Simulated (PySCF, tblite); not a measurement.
# C6H9BrO: geometry, infrared bands and NMR shifts

What infrared bands and NMR shifts should C6H9BrO (`C[C@H]1C[C@@H](C(=O)Br)C1`) show?

Computed with tblite 0.8.0 and PySCF 2.14.0, with density-fitted response routines of our own, on a single molecule in the gas phase. Atoms count from 0, in the outputs and in this text.

## Step 1: The starting structure

17 atoms, charge 0, multiplicity 1; geometry from: force field or distance geometry start.

Bonds of the start (Å): C0–C1 1.48, C1–C2 1.54, C2–C3 1.52, C3–C4 1.46, C4–O5 1.23, C4–Br6 1.91, C3–C7 1.51, C7–C1 1.54, C0–H8 1.11, C0–H9 1.09, C0–H10 1.12, C1–H11 1.13, C2–H12 1.10, C2–H13 1.08, C3–H14 1.13, C7–H15 1.10, C7–H16 1.11.

## Step 2: Relaxing the molecule with GFN2-xTB

What the job is given:

```
{"job": {"kind": "relax", "xc": "GFN2-xTB", "basis": "xTB"}, "charge": 0, "multiplicity": 1}
C     -2.071800     0.568100    -0.416500
C     -0.944700     0.061000     0.398200
C     -0.071300    -1.037000    -0.242200
C      1.069700    -0.409600     0.538200
C      2.387900    -0.517600    -0.073900
O      3.283500    -1.118600     0.513100
Br     2.749600     0.253800    -1.778100
C      0.347400     0.905900     0.383500
H     -2.163000     1.674500    -0.336300
H     -2.035800     0.212000    -1.450500
H     -3.014100     0.167600     0.041700
H     -1.172700    -0.173600     1.476100
H      0.054100    -0.780800    -1.309100
H     -0.342900    -2.053800     0.006200
H      1.062100    -0.683700     1.636500
H      0.439500     1.594600     1.232400
H      0.415400     1.349200    -0.629200
```

Launch:

```sh
> OMP_NUM_THREADS=1 python probes_run.py task.json out
```

The driver reads the jobs from task.json and runs them one after another.

**Question.** This job is followed by: GFN2-xTB harmonic vibrations, gas phase; GIAO PBE0/pcSseg-1 NMR shielding, non-relativistic, gas phase. What will the session give for the following? strongest single infrared mode (GFN2-xTB); zero-point energy (GFN2-xTB); 13C shifts against TMS (PBE0/pcSseg-1, means over atoms taken as alike); 1H shifts against TMS (PBE0/pcSseg-1, means over atoms taken as alike); 17O shifts against H2O (PBE0/pcSseg-1); 79Br shifts against HBr (PBE0/pcSseg-1).

The runs gave:

| quantity | value |
| --- | --- |
| strongest single infrared mode (GFN2-xTB) | 1843 cm⁻¹, 538 km/mol |
| zero-point energy (GFN2-xTB) | 86.0 kcal/mol |
| 13C shifts against TMS (PBE0/pcSseg-1, means over atoms taken as alike) | 194.4, 44.9, 33.6, 26.6, 23.9 ppm |
| 1H shifts against TMS (PBE0/pcSseg-1, means over atoms taken as alike) | 3.18, 2.54, 2.47, 2.30, 1.30 ppm |
| 17O shifts against H2O (PBE0/pcSseg-1) | 630.6 ppm |
| 79Br shifts against HBr (PBE0/pcSseg-1) | 874 ppm |

What this shows: The optimisation took 61 steps and gained 0.801 eV; among the close pairs (by a distance rule), C4–Br6 changed most, from 1.905 to 1.977 Å. All 45 modes are real, so the xTB geometry is a minimum. The strongest single mode, at 1843 cm⁻¹, moves mainly C4 and O5. GFN2-xTB is a fitted tight-binding method: band positions and strengths are rough. Its intensities can rank the bands wrongly. C4 stands next to heavy halogen, whose spin-orbit shielding this run leaves out, so the computed shift lies too far downfield, most of all for carbon beside Br or I. H14 (hydrogen on an sp3 CH α to a carbonyl) lies farthest downfield among hydrogen, at 3.18 ppm; α to C=O. At PBE0/pcSseg-1: The largest span, 1764 ppm, is at Br6, where the paramagnetic term is -1376 ppm. Spin-orbit coupling is left out, which matters for shieldings and couplings at and beside the heavy atoms.

Wall-clock times with 17 atoms in the input: PBE0/pcSseg-1 NMR shielding in PySCF, 38 s, on one thread of Arm Neoverse V1. The times give a sense of scale. The hosts were shared, so the times are rough.
